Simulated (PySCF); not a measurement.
# CF2I2: NMR shieldings, spin-spin couplings, relativistic core levels, part 2 of 2

PySCF 2.14.0. Atoms count from 0. Earlier steps stand in the parts before.

## 7. Spin-spin couplings: PBE/pcJ-1 I:dyall-v2z, non-relativistic

The job: settings as JSON, then the geometry in Å.

```
{"job": {"kind": "hj", "xc": "PBE", "basis": {"default": "pcJ-1", "I": "dyall-v2z"}, "rel": "nr", "atoms": [3]}, "charge": 0, "multiplicity": 1}
F      0.498677     0.186913    -1.336589
C      0.068602    -0.119397    -0.126224
F      0.211327    -1.420040     0.050512
I     -2.039084     0.390329     0.021342
I      1.281480     0.929233     1.340102
```

Method: PBE/pcJ-1 I:dyall-v2z indirect spin-spin coupling, non-relativistic, Gaussian nuclei, gas phase.

The program printed:

```text
non-relativistic SCF
coarse grid: 31832 points
cycle   1  E = -14076.8501492530  dE = -4.892e+02  |g| = 1.377e+01  |ddm| = 4.162e+00
cycle   2  E = -14076.6828600915  dE =  1.673e-01  |g| = 4.234e+00  |ddm| = 2.229e+00
cycle   3  E = -14076.4277961048  dE =  2.551e-01  |g| = 2.763e+00  |ddm| = 2.862e+00
cycle   4  E = -14077.1687950585  dE = -7.410e-01  |g| = 1.251e+00  |ddm| = 2.279e+00
cycle   5  E = -14077.4364485861  dE = -2.677e-01  |g| = 3.427e-01  |ddm| = 1.130e+00
cycle   6  E = -14077.4485606338  dE = -1.211e-02  |g| = 2.179e-01  |ddm| = 5.770e-01
cycle   7  E = -14077.4612642153  dE = -1.270e-02  |g| = 3.334e-02  |ddm| = 2.703e-01
cycle   8  E = -14077.4614243058  dE = -1.601e-04  |g| = 5.004e-03  |ddm| = 3.311e-02
cycle   9  E = -14077.4614308768  dE = -6.571e-06  |g| = 8.580e-04  |ddm| = 7.651e-03
final grid: 62504 points
cycle  10  E = -14077.4618308505  dE = -2.674e-08  |g| = 1.274e-03  |ddm| = 2.319e-03
cycle  11  E = -14077.4618306659  dE =  1.845e-07  |g| = 1.337e-03  |ddm| = 2.479e-03
cycle  12  E = -14077.4618309923  dE = -3.263e-07  |g| = 6.232e-04  |ddm| = 1.647e-03
cycle  13  E = -14077.4618310560  dE = -6.374e-08  |g| = 2.992e-04  |ddm| = 8.968e-04
cycle  14  E = -14077.4618310821  dE = -2.605e-08  |g| = 7.349e-05  |ddm| = 4.302e-04
cycle  15  E = -14077.4618310830  dE = -9.568e-10  |g| = 1.590e-05  |ddm| = 7.190e-05
converged SCF energy = -14077.4618310830
two-component SCF
cycle   1  E = -14077.4618310830  dE = -1.408e+04  |FDS-SDF| = 1.590e-05
cycle   2  E = -14077.4618310830  dE =  5.457e-11  |FDS-SDF| = 2.774e-05
converged, E = -14077.4618310830

Indirect spin-spin couplings
  i        j     bonds      J/Hz   K/1e19 T2/J   anisotropy/Hz
  3 127I    0  19F    2      -53.45      -23.47       473.4
  3 127I    1  13C    1     -257.27     -422.70       344.4
  3 127I    2  19F    2      -53.06      -23.29       470.2
  3 127I    4 127I    2     -240.96     -494.23       818.5
```

Wall time 11 s (1 thread of Intel Xeon 6975P-C, shared host); peak memory 0.9 GiB.

## 8. NMR shieldings: PBE/pcJ-1 I:dyall-v2z, spin-free

The job: settings as JSON, then the geometry in Å.

```
{"job": {"kind": "hnmr", "xc": "PBE", "basis": {"default": "pcJ-1", "I": "dyall-v2z"}, "rel": "sf"}, "charge": 0, "multiplicity": 1}
F      0.498677     0.186913    -1.336589
C      0.068602    -0.119397    -0.126224
F      0.211327    -1.420040     0.050512
I     -2.039084     0.390329     0.021342
I      1.281480     0.929233     1.340102
```

Level: PBE/pcJ-1 I:dyall-v2z GIAO NMR shielding, spin-free X2C, Gaussian nuclei, gas phase.

The program printed:

```text
spin-free SCF
coarse grid: 31832 points
cycle   1  E = -14468.1402049922  dE =  8.702e-02  |g| = 8.472e-01  |ddm| = 2.461e+00
cycle   2  E = -14467.5867317162  dE =  5.535e-01  |g| = 1.915e+00  |ddm| = 1.564e+00
cycle   3  E = -14468.2409187088  dE = -6.542e-01  |g| = 2.011e-01  |ddm| = 1.285e+00
cycle   4  E = -14468.2388326959  dE =  2.086e-03  |g| = 2.244e-01  |ddm| = 4.567e-01
cycle   5  E = -14468.2514434289  dE = -1.261e-02  |g| = 3.096e-02  |ddm| = 2.502e-01
cycle   6  E = -14468.2515804400  dE = -1.370e-04  |g| = 4.279e-03  |ddm| = 3.178e-02
cycle   7  E = -14468.2515817145  dE = -1.274e-06  |g| = 4.612e-04  |ddm| = 3.446e-03
final grid: 62504 points
cycle   8  E = -14468.2534375925  dE = -1.348e-05  |g| = 8.689e-03  |ddm| = 1.435e-03
cycle   9  E = -14468.2534372642  dE =  3.283e-07  |g| = 1.495e-03  |ddm| = 2.173e-03
cycle  10  E = -14468.2534353451  dE =  1.919e-06  |g| = 3.171e-03  |ddm| = 4.696e-03
cycle  11  E = -14468.2534376397  dE = -2.295e-06  |g| = 4.425e-04  |ddm| = 3.590e-03
cycle  12  E = -14468.2534376846  dE = -4.492e-08  |g| = 7.774e-05  |ddm| = 4.204e-04
cycle  13  E = -14468.2534376855  dE = -8.913e-10  |g| = 5.126e-06  |ddm| = 4.317e-05
converged SCF energy = -14468.2534376855
check of the scalar solution
cycle   1  E = -14468.2534376855  dE = -1.447e+04  |FDS-SDF| = 5.126e-06
cycle   2  E = -14468.2534376855  dE = -9.095e-12  |FDS-SDF| = 8.070e-06
converged, E = -14468.2534376855

Field gradients (au) and densities at the nuclei (bohr^-3)
atom        Vxx        Vyy        Vzz        centre      nuclear mean
  0 F     -1.3711    -1.4382     2.8092        450.436        450.417
  1 C     -0.0620    -0.1223     0.1843        126.252        126.250
  2 F     -1.3699    -1.4381     2.8080        450.436        450.417
  3 I     -6.4542    -6.5425    12.9967     246113.787     238293.566
  4 I     -6.4527    -6.5407    12.9934     246113.784     238293.563
without picture change
  3 I                           14.1570                    538552.852
  4 I                           14.1534                    538552.845

Core orbital energies (eV)
atom   shell        mean    spread
  3 I  1s       -32917.417   0.000
  3 I  2s        -5086.037   0.000
  3 I  3s        -1026.596   0.000
  3 I  4s         -180.118   0.000
  3 I  5s          -17.876   0.000
  3 I  2p        -4568.605   0.070
  3 I  3p         -858.475   0.186
  3 I  4p         -127.342   0.465
  3 I  3d         -604.911   0.166
  3 I  4d          -50.068   0.526
  4 I  1s       -32917.417   0.000
  4 I  2s        -5086.037   0.000
  4 I  3s        -1026.596   0.000
  4 I  4s         -180.118   0.000
  4 I  5s          -17.877   0.000
  4 I  2p        -4568.605   0.070
  4 I  3p         -858.475   0.186
  4 I  4p         -127.342   0.465
  4 I  3d         -604.911   0.166
  4 I  4d          -50.068   0.526

Shielding tensors (ppm)
atom      isotropic    diamagn.    paramagn.     s11        s22        s33       span
  0 F       101.20      473.60     -372.41      48.91     100.80     153.88     104.96
  1 C        11.50      239.11     -227.60      -0.94       6.60      28.85      29.79
  2 F       101.49      473.59     -372.10      49.15     101.11     154.20     105.05
  3 I      1440.87     5557.91    -4117.04    -938.79    -115.53    5376.93    6315.72
  4 I      1443.76     5557.91    -4114.15    -934.24    -111.03    5376.55    6310.78
```

Wall time 16 s (1 thread of Intel Xeon 6975P-C, shared host); peak memory 1.1 GiB.

## 9. Spin-spin couplings: PBE/pcJ-1 I:dyall-v2z, spin-free

The job: settings as JSON, then the geometry in Å.

```
{"job": {"kind": "hj", "xc": "PBE", "basis": {"default": "pcJ-1", "I": "dyall-v2z"}, "rel": "sf", "atoms": [3]}, "charge": 0, "multiplicity": 1}
F      0.498677     0.186913    -1.336589
C      0.068602    -0.119397    -0.126224
F      0.211327    -1.420040     0.050512
I     -2.039084     0.390329     0.021342
I      1.281480     0.929233     1.340102
```

Method: PBE/pcJ-1 I:dyall-v2z indirect spin-spin coupling, X2C without spin-orbit coupling, Gaussian nuclei, gas phase.

The program printed:

```text
spin-free SCF
coarse grid: 31832 points
cycle   1  E = -14468.1402049922  dE =  8.702e-02  |g| = 8.472e-01  |ddm| = 2.461e+00
cycle   2  E = -14467.5867317162  dE =  5.535e-01  |g| = 1.915e+00  |ddm| = 1.564e+00
cycle   3  E = -14468.2409187088  dE = -6.542e-01  |g| = 2.011e-01  |ddm| = 1.285e+00
cycle   4  E = -14468.2388326959  dE =  2.086e-03  |g| = 2.244e-01  |ddm| = 4.567e-01
cycle   5  E = -14468.2514434289  dE = -1.261e-02  |g| = 3.096e-02  |ddm| = 2.502e-01
cycle   6  E = -14468.2515804400  dE = -1.370e-04  |g| = 4.279e-03  |ddm| = 3.178e-02
cycle   7  E = -14468.2515817145  dE = -1.274e-06  |g| = 4.612e-04  |ddm| = 3.446e-03
final grid: 62504 points
cycle   8  E = -14468.2534375925  dE = -1.348e-05  |g| = 8.689e-03  |ddm| = 1.435e-03
cycle   9  E = -14468.2534372642  dE =  3.283e-07  |g| = 1.495e-03  |ddm| = 2.173e-03
cycle  10  E = -14468.2534353451  dE =  1.919e-06  |g| = 3.171e-03  |ddm| = 4.696e-03
cycle  11  E = -14468.2534376397  dE = -2.295e-06  |g| = 4.425e-04  |ddm| = 3.590e-03
cycle  12  E = -14468.2534376846  dE = -4.492e-08  |g| = 7.774e-05  |ddm| = 4.204e-04
cycle  13  E = -14468.2534376855  dE = -8.913e-10  |g| = 5.126e-06  |ddm| = 4.317e-05
converged SCF energy = -14468.2534376855
two-component SCF
cycle   1  E = -14468.2534376867  dE = -1.447e+04  |FDS-SDF| = 5.126e-06
cycle   2  E = -14468.2534376868  dE = -3.638e-11  |FDS-SDF| = 8.070e-06
converged, E = -14468.2534376868

Indirect spin-spin couplings
  i        j     bonds      J/Hz   K/1e19 T2/J   anisotropy/Hz
  3 127I    0  19F    2     -104.43      -45.84       529.0
  3 127I    1  13C    1     -346.61     -569.50       383.9
  3 127I    2  19F    2     -103.88      -45.60       524.9
  3 127I    4 127I    2     -349.60     -717.08      1027.2
```

Wall time 27 s (1 thread of Intel Xeon 6975P-C, shared host); peak memory 1.1 GiB.

## 10. Shieldings side by side

```csv
run,I3,I4,C1,F2,F0,time
"step 3, PBE/pcJ-1 I:dyall-v2z, spin–orbit",3037.1,3039.2,186.1,112.1,111.8,52 s
"step 6, PBE/pcJ-1 I:dyall-v2z, non-relativistic",1762.7,1765.1,16.2,105.9,105.6,12 s
"step 8, PBE/pcJ-1 I:dyall-v2z, spin-free",1440.9,1443.8,11.5,101.5,101.2,16 s
```

## 11. Results

The summary covers parts 1 to 2.

| quantity | value |
| --- | --- |
| point group | C2v |
| rotational constants (main isotopes) | 2.75, 0.58, 0.52 GHz |
| energy from spin-orbit coupling (step 3, PBE/pcJ-1 I:dyall-v2z, spin–orbit) | -2.4760 Eh |
| shieldings (step 3, PBE/pcJ-1 I:dyall-v2z, spin–orbit) | F0 111.8, C1 186.1, F2 112.1, I3 3037.1, I4 3039.2 ppm |
| surface potential, least and greatest | -0.14 V and 1.54 V |
| energy from spin-orbit coupling (step 4, PBE/pcJ-1 I:dyall-v2z, spin–orbit) | -2.4760 Eh |
| largest reduced coupling (step 4, PBE/pcJ-1 I:dyall-v2z, spin–orbit) | I3–I4: J = -282.0 Hz, K = -578·10¹⁹ T²/J |
| I3 3d5/2 binding energy (step 5, PBE/pcJ-1 I:dyall-v2z, spin–orbit) | 622.8 eV, 3d3/2 634.4 eV |
| I3 4d5/2 binding energy (step 5, PBE/pcJ-1 I:dyall-v2z, spin–orbit) | 56.5 eV, 4d3/2 58.2 eV |
| energy from spin-orbit coupling (step 5, PBE/pcJ-1 I:dyall-v2z, spin–orbit) | -2.4760 Eh |
| shieldings (step 6, PBE/pcJ-1 I:dyall-v2z, non-relativistic) | F0 105.6, C1 16.2, F2 105.9, I3 1762.7, I4 1765.1 ppm |
| largest reduced coupling (step 7, PBE/pcJ-1 I:dyall-v2z, non-relativistic) | I3–I4: J = -241.0 Hz, K = -494·10¹⁹ T²/J |
| shieldings (step 8, PBE/pcJ-1 I:dyall-v2z, spin-free) | F0 101.2, C1 11.5, F2 101.5, I3 1440.9, I4 1443.8 ppm |
| largest reduced coupling (step 9, PBE/pcJ-1 I:dyall-v2z, spin-free) | I3–I4: J = -349.6 Hz, K = -717·10¹⁹ T²/J |

**Reading.** The optimisation took 5 steps and gained 0.019 eV; among the close pairs (by a distance rule), C1–I3 changed most, from 2.140 to 2.173 Å. No frequency check was run at this level, so the end point may be a saddle. By nearest atom (PBE/dyall-v2z+pcJ-1), the HOMO sits on I3, I4 about 49 % each and the LUMO on I3, I4 about 33 % each; C1 27 %. Couplings to heavy atoms from non-relativistic runs lack large relativistic terms. I3 (with its equivalent atoms) moves most between the runs, by 1596 ppm; the labels say what changes from run to run.
